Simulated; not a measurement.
# WAu (F-43m): a series of runs

One crystal, WAu, is run at these levels: PBE; tasks: single point.

Everything below comes from runs of the program. Logs are shortened: lines on timing, memory, paths and dates and some standing lists are left out, and cuts for length are marked.

**1. The crystal as given**

Symmetry: F-43m, No. 216, cubic system. Conventional cell: a = 5.496 Å, b = 5.496 Å, c = 5.496 Å, α = 90.00°, β = 90.00°, γ = 90.00°. Around W (site symmetry -43m) lie 4 Au at 2.38 Å. Au (site symmetry -43m) is surrounded by 4 W at 2.38 Å.

The cell was built by a generator and needn't be a form met in nature.

**2. Single point, PBE**

input.yaml

```yaml
crystal:
  lattice:
    - [0.0, 2.74797926, 2.74797926]
    - [2.74797926, 0.0, 2.74797926]
    - [2.74797926, 2.74797926, 0.0]
  atoms:
    - { symbol: W, position: [0.0, 0.0, 0.0] }
    - { symbol: Au, position: [0.75, 0.75, 0.75] }
hamiltonian:
  xc: pbe
  pseudopotentials: { kind: paw }
kpoints:
  mp_grid: { grid: [8, 8, 8] }
scf:
  occupations: { method: gaussian, width: 0.019 }
output:
  forces: true
  stress: true
  eigenvalues: true
```

Potentials or basis: built-in PAW.

The run is started by

```
> dft run input.yaml --threads 2 --pin off --max-ram 5632MiB --backend cpu --events-out ev --progress --plain --runs-dir out
```

The program printed:

```text
Warning: RAYON_NUM_THREADS=2 ignored (pool sized by the plan → 2); use --threads N
Engine: dft, aarch64-unknown-linux-gnu
Pseudopotentials: kind: paw
Pseudopotential: W, paw, valence charge 14, recommended cutoff 420 eV (normal), W.paw
Pseudopotential: Au, paw, valence charge 19, recommended cutoff 420 eV (normal), Au.paw
Functional definition: PBE
  parameter kappa = 0.804
  parameter beta = 0.06672455060314922
  exchange = pbe_x(kappa = kappa, mu = beta*pi^2/3)
  correlation = pbe_c(beta = beta)
Crystal: 2 atoms, lattice volume = 41.502 Å³
Basis set: ecut = 420 eV, 869 PW (Γ), exchange–correlation on 54×54×54 points (8 copies of the dense FFT grid, shifted against one another)
Bands: 21, of which v1, the nominal top of the filled ones, is band 17 counted from 1 (16 counted from 0)
Symmetry: 24 space group operations
Space group: F-43m (ITA 216), of the structure as read, at distance tolerance 3.5e-5 Å
k-points: 29 of 512 (time reversal used)
Non-local potential: W, projectors of the file, l = 0: 3, l = 1: 2, l = 2: 2, l = 3: 1
Non-local potential: Au, projectors of the file, l = 0: 3, l = 1: 2, l = 2: 2, l = 3: 1
PAW form: soft (Blöchl's): semilocal exchange-correlation on the pseudo side does not see the compensation charge
PAW one-centre angular grid: W, 590 points (default); XC on 64 Gauss nodes
PAW one-centre angular grid: Au, 590 points (default); XC on 64 Gauss nodes
Initial density: superposition of atomic densities (neutral atoms: chi_scale 0, normalization atom), corrected by the library's trained network
Initial wavefunctions: pseudopotential atomic-orbital guess
Functional: x = pbe(κ = 0.804, μ = 0.2195149727645171), c = pbe(β = 0.06672455060314922)
SCF iter   1: F=—  HF=-23529.645143 eV  |F-HF|=—  |Δ(HF+E_count)|=         —  Δρ=1.03e-2  dr2=6.55e-2  ethr=1.77e-3  ⟨swp⟩=6.2  Hψ=2738  notcnv=0
preconditioner: auto → none  [insulator: Δε(μ)=0.091 eV  Ē_g=8.031 eV  σ=0.019 eV  W_gap=0.58  n_scr=14 (ndim 8)  ℏωp=23.8 eV  f_vac=0.000  D(μ)=4.94/eV (n_scr^D=64)  ε∞_Penn≈9.8]
SCF iter   2: F=—  HF=-23529.633691 eV  |F-HF|=—  |Δ(HF+E_count)|=   1.15e-2  Δρ=3.76e-3  dr2=6.85e-3  ethr=1.98e-4  ⟨swp⟩=2.0  Hψ=959  notcnv=0  defer=12
SCF iter   3: F=—  HF=-23529.632646 eV  |F-HF|=—  |Δ(HF+E_count)|=   1.04e-3  Δρ=6.46e-4  dr2=7.92e-5  ethr=2.08e-5  ⟨swp⟩=2.0  Hψ=830  notcnv=0  defer=12
SCF iter   4: F=—  HF=-23529.632669 eV  |F-HF|=—  |Δ(HF+E_count)|=   2.26e-5  Δρ=5.33e-5  dr2=7.77e-7  ethr=2.40e-7  ⟨swp⟩=2.1  Hψ=867  notcnv=0  defer=12
iter 5 did not close the SCF: its close was put off for the readings that it lacked (scf_convergence_deferred on its scf_iter line)
SCF iter   5: F=-23529.632669 eV  HF=-23529.632669 eV  |F-HF|=2.68e-8  |Δ(HF+E_count)|=   3.54e-7  Δρ=1.79e-5  dr2=7.00e-8  ethr=2.36e-9  ⟨swp⟩=2.0  Hψ=1066  notcnv=0  defer=12
SCF iter   6: F=-23529.632669 eV  HF=-23529.632669 eV  |F-HF|=2.18e-10  |Δ(HF+E_count)|=   5.31e-9  Δρ=3.39e-6  dr2=2.82e-9  ethr=2.12e-10  ⟨swp⟩=3.9  Hψ=2272  notcnv=0
SCF 1 converged in 6 iterations: F = -23529.632669 eV  dr2 = 2.82e-9
SCF converged after 6 iterations
Free energy (F): -23529.632669 eV
Harris-Foulkes:  -23529.632669 eV  (|F-HF|=2.18e-10)
Internal energy: -23529.632074 eV  (E = F + TS)
E sigma→0 (E₀):  -23529.632372 eV
Entropy (-TS):   -0.000595 eV (-0.298 meV/atom)
Fermi energy:    16.394480 eV
--- Per-component energies (eV) ---
  E_band       = -487.038981
  E_kinetic    = 1059.500341
  E_local      = -3366.991725  (includes V_loc(G=0)·N_el)
  E_nonlocal   = 71.447900
  E_hartree    = 1374.356573
  E_xc         = -496.276151
  E_vxc        = -515.896036  (∫ρ·V_xc dr)
  E_paw        = -18267.285291  (= ΣΔE_a)
  E_vpaw       = -483.812713  (= ΣTr[D̂ρ^β])
  E_aug_tail   = 0.001295  (compensation charges beyond the density's cutoff)
  E_ewald      = -3904.385016
  E_smearing   = -0.000595  (= −TS)
  E_closure    = -0.000000  (closes the sum)
  Σ components = -23529.632669   (vs F -23529.632669, Δ=0.00e0)
--- Forces (eV/Å), atoms counted from 1 ---
  atom   1  W     -0.00000000     0.00000000     0.00000000
  atom   2  Au     0.00000000    -0.00000000     0.00000000
  max |Σ_I F_I| component: 1.76e-16 eV/Å
--- Stress (GPa, compression-positive) ---
       32.693548       0.000000      -0.000000
        0.000000      32.693548       0.000000
       -0.000000       0.000000      32.693548
  P = ⅓ Tr σ = 32.6935 GPa (326.935 kbar)
--- Band table (eV; the first three rows and the last of 29) ---
  k-point 0: bands = ["-91.1673", "-57.5214", "-42.5805", "-42.5805", "-42.5805", "-21.8685", "-21.8685", "-21.8685", "7.9374", "9.7500", "9.7500", "10.0956", "10.0956", "10.0956", "15.5757", "15.5757", "15.5757", "18.5615", "18.5615", "25.6486", "28.1833"]
  k-point 1: bands = ["-91.1673", "-57.5218", "-42.5808", "-42.5808", "-42.5796", "-21.8724", "-21.8675", "-21.8675", "8.2177", "9.6588", "9.6588", "10.0557", "10.2175", "10.2175", "15.2523", "15.6413", "15.6413", "18.4948", "18.4948", "25.8484", "26.3781"]
  k-point 2: bands = ["-91.1674", "-57.5227", "-42.5815", "-42.5815", "-42.5775", "-21.8817", "-21.8652", "-21.8652", "8.9098", "9.6143", "9.6143", "10.0386", "10.3114", "10.3114", "14.6188", "15.8375", "15.8375", "18.3629", "18.3629", "23.1468", "25.7600"]
  k-point 28: bands = ["-91.1674", "-57.5250", "-42.5863", "-42.5851", "-42.5675", "-21.8989", "-21.8678", "-21.8555", "9.1935", "9.2385", "9.8237", "10.4377", "10.5522", "12.1016", "14.6446", "15.1703", "17.6306", "18.5651", "18.9567", "19.1835", "19.5357"]
```

It took 1.1 s on 2 threads of Arm Neoverse V2, shared host; peak memory 0.31 GiB.

Results:

```yaml
Free_energy: -23529.6327 eV
Pressure: 32.7 GPa
Band_gap_on_the_k_mesh: none (metal or under the smearing width)
```

Caveat: the pressure on the cell as given is tens of GPa.

**3. Single point, PBE**

input.yaml: that of step 2 with these lines changed.

```diff
@@ -14,3 +14,3 @@
 scf:
-  occupations: { method: gaussian, width: 0.019 }
+  occupations: { method: gaussian, width: 0.02 }
 output:
```

Potentials or basis: built-in PAW.

The run is started by

```
> dft run input.yaml --threads 2 --pin off --max-ram 5632MiB --backend cpu --events-out ev --progress --plain --runs-dir out
```

The program printed:

```text
Warning: RAYON_NUM_THREADS=2 ignored (pool sized by the plan → 2); use --threads N
[... 9 set-up lines as earlier in the session ...]
Crystal: 2 atoms, lattice volume = 41.502 Å³
Basis set: ecut = 420 eV, 869 PW (Γ), exchange–correlation on 54×54×54 points (8 copies of the dense FFT grid, shifted against one another)
Bands: 21, of which v1, the nominal top of the filled ones, is band 17 counted from 1 (16 counted from 0)
[... 2 set-up lines as earlier in the session ...]
k-points: 29 of 512 (time reversal used)
[... 8 set-up lines as earlier in the session ...]
SCF iter   1: F=—  HF=-23529.645190 eV  |F-HF|=—  |Δ(HF+E_count)|=         —  Δρ=1.03e-2  dr2=6.54e-2  ethr=1.77e-3  ⟨swp⟩=6.1  Hψ=2727  notcnv=0
preconditioner: auto → none  [insulator: Δε(μ)=0.091 eV  Ē_g=8.031 eV  σ=0.020 eV  W_gap=0.59  n_scr=14 (ndim 8)  ℏωp=23.8 eV  f_vac=0.000  D(μ)=4.71/eV (n_scr^D=58)  ε∞_Penn≈9.8]
SCF iter   2: F=—  HF=-23529.633717 eV  |F-HF|=—  |Δ(HF+E_count)|=   1.15e-2  Δρ=3.75e-3  dr2=6.82e-3  ethr=1.98e-4  ⟨swp⟩=2.0  Hψ=959  notcnv=0  defer=12
SCF iter   3: F=—  HF=-23529.632676 eV  |F-HF|=—  |Δ(HF+E_count)|=   1.04e-3  Δρ=6.45e-4  dr2=7.76e-5  ethr=2.07e-5  ⟨swp⟩=2.1  Hψ=836  notcnv=0  defer=12
SCF iter   4: F=—  HF=-23529.632701 eV  |F-HF|=—  |Δ(HF+E_count)|=   2.48e-5  Δρ=5.32e-5  dr2=7.97e-7  ethr=2.35e-7  ⟨swp⟩=2.1  Hψ=866  notcnv=0  defer=12
iter 5 did not close the SCF: its close was put off for the readings that it lacked (scf_convergence_deferred on its scf_iter line)
SCF iter   5: F=-23529.632701 eV  HF=-23529.632701 eV  |F-HF|=2.77e-8  |Δ(HF+E_count)|=   3.53e-7  Δρ=1.79e-5  dr2=7.07e-8  ethr=2.41e-9  ⟨swp⟩=2.0  Hψ=1066  notcnv=0  defer=12
SCF iter   6: F=-23529.632701 eV  HF=-23529.632701 eV  |F-HF|=4.00e-10  |Δ(HF+E_count)|=   5.22e-9  Δρ=3.41e-6  dr2=2.94e-9  ethr=2.14e-10  ⟨swp⟩=3.9  Hψ=2271  notcnv=0
SCF 1 converged in 6 iterations: F = -23529.632701 eV  dr2 = 2.94e-9
SCF converged after 6 iterations
Free energy (F): -23529.632701 eV
Harris-Foulkes:  -23529.632701 eV  (|F-HF|=4.00e-10)
Internal energy: -23529.632054 eV  (E = F + TS)
E sigma→0 (E₀):  -23529.632377 eV
Entropy (-TS):   -0.000648 eV (-0.324 meV/atom)
Fermi energy:    16.394646 eV
--- Per-component energies (eV) ---
  E_band       = -487.036239
  E_kinetic    = 1059.501624
  E_local      = -3366.995780  (includes V_loc(G=0)·N_el)
  E_nonlocal   = 71.448181
  E_hartree    = 1374.359496
  E_xc         = -496.276374
  E_vxc        = -515.896328  (∫ρ·V_xc dr)
  E_paw        = -18267.285479  (= ΣΔE_a)
  E_vpaw       = -483.813000  (= ΣTr[D̂ρ^β])
  E_aug_tail   = 0.001294  (compensation charges beyond the density's cutoff)
  E_ewald      = -3904.385016
  E_smearing   = -0.000648  (= −TS)
  E_closure    = 0.000000  (closes the sum)
  Σ components = -23529.632701   (vs F -23529.632701, Δ=0.00e0)
--- Forces (eV/Å), atoms counted from 1 ---
  atom   1  W     -0.00000000     0.00000000    -0.00000000
  atom   2  Au     0.00000000     0.00000000     0.00000000
  max |Σ_I F_I| component: 1.67e-16 eV/Å
--- Stress (GPa, compression-positive) ---
       32.693595       0.000000      -0.000000
        0.000000      32.693595       0.000000
       -0.000000       0.000000      32.693595
  P = ⅓ Tr σ = 32.6936 GPa (326.936 kbar)
--- Band table (eV; the first three rows and the last of 29) ---
  k-point 0: bands = ["-91.1673", "-57.5211", "-42.5805", "-42.5805", "-42.5805", "-21.8683", "-21.8683", "-21.8683", "7.9375", "9.7500", "9.7500", "10.0956", "10.0956", "10.0956", "15.5758", "15.5758", "15.5758", "18.5616", "18.5616", "25.6486", "28.1833"]
  k-point 1: bands = ["-91.1673", "-57.5215", "-42.5808", "-42.5808", "-42.5796", "-21.8722", "-21.8673", "-21.8673", "8.2177", "9.6588", "9.6588", "10.0557", "10.2176", "10.2176", "15.2524", "15.6414", "15.6414", "18.4949", "18.4949", "25.8485", "26.3781"]
  k-point 2: bands = ["-91.1674", "-57.5225", "-42.5815", "-42.5815", "-42.5775", "-21.8815", "-21.8649", "-21.8649", "8.9098", "9.6144", "9.6144", "10.0386", "10.3114", "10.3114", "14.6189", "15.8376", "15.8376", "18.3631", "18.3631", "23.1468", "25.7600"]
  k-point 28: bands = ["-91.1674", "-57.5248", "-42.5863", "-42.5851", "-42.5675", "-21.8987", "-21.8676", "-21.8553", "9.1936", "9.2385", "9.8237", "10.4377", "10.5523", "12.1017", "14.6447", "15.1704", "17.6307", "18.5652", "18.9568", "19.1836", "19.5358"]
```

It took 1.1 s on 2 threads of Arm Neoverse V2, shared host; peak memory 0.31 GiB.

Results:

* Free energy: -23529.6327 eV
* Pressure: 32.7 GPa
* Band gap on the k mesh: none (metal or under the smearing width)

Caveat: the pressure on the cell as given is tens of GPa. Spin-orbit coupling is left out, which matters for the levels of Au, W.

**4. Single point, PBE**

input.yaml: that of step 3 with these lines changed.

```diff
@@ -14,3 +14,3 @@
 scf:
-  occupations: { method: gaussian, width: 0.02 }
+  occupations: { method: gaussian, width: 0.021 }
 output:
```

The run is started by

```
> dft run input.yaml --threads 2 --pin off --max-ram 5632MiB --backend cpu --events-out ev --progress --plain --runs-dir out
```

Wall time 1.1 s (2 threads of Arm Neoverse V2, shared host); peak memory 0.31 GiB.

The run converged. Its results:

| Quantity | Value |
| --- | --- |
| Free energy | -23529.6327 eV |
| Pressure | 32.7 GPa |
| Band gap on the k mesh | none (metal or under the smearing width) |

Levels at points of the mesh, in eV from the Fermi level:
```
             k point  band 14  band 15  band 16  band 17  band 18  band 19  band 20  band 21
  (0.00, 0.00, 0.00)    -6.30    -0.82    -0.82    -0.82     2.17     2.17     9.25    11.79
 (0.00, 0.00, -0.50)    -5.54    -2.17    -0.18    -0.18     1.86     1.86     2.66     8.88
(0.00, -0.50, -0.50)    -4.17    -3.16     0.42     1.51     2.03     2.03     3.72     3.77
```

Caveat: the pressure on the cell as given is tens of GPa.

**5. Summary**

| smearing | gap on the mesh (eV) | pressure (GPa) |
| --- | --- | --- |
| gaussian 0.019 eV | none | 32.7 |
| gaussian 0.02 eV | none | 32.7 |
| gaussian 0.021 eV | none | 32.7 |

Alike in all rows: task single point; level PBE; potentials or basis built-in PAW; no spin polarisation; cell as given; k mesh 8 × 8 × 8; cutoff (eV) 420.

Every run on the cell as given and a fine mesh finds a metal.

Caveats: the pressure on the cell as given is tens of GPa.

Total energies depend on the potentials used, so only differences within one code and one set of settings carry meaning.
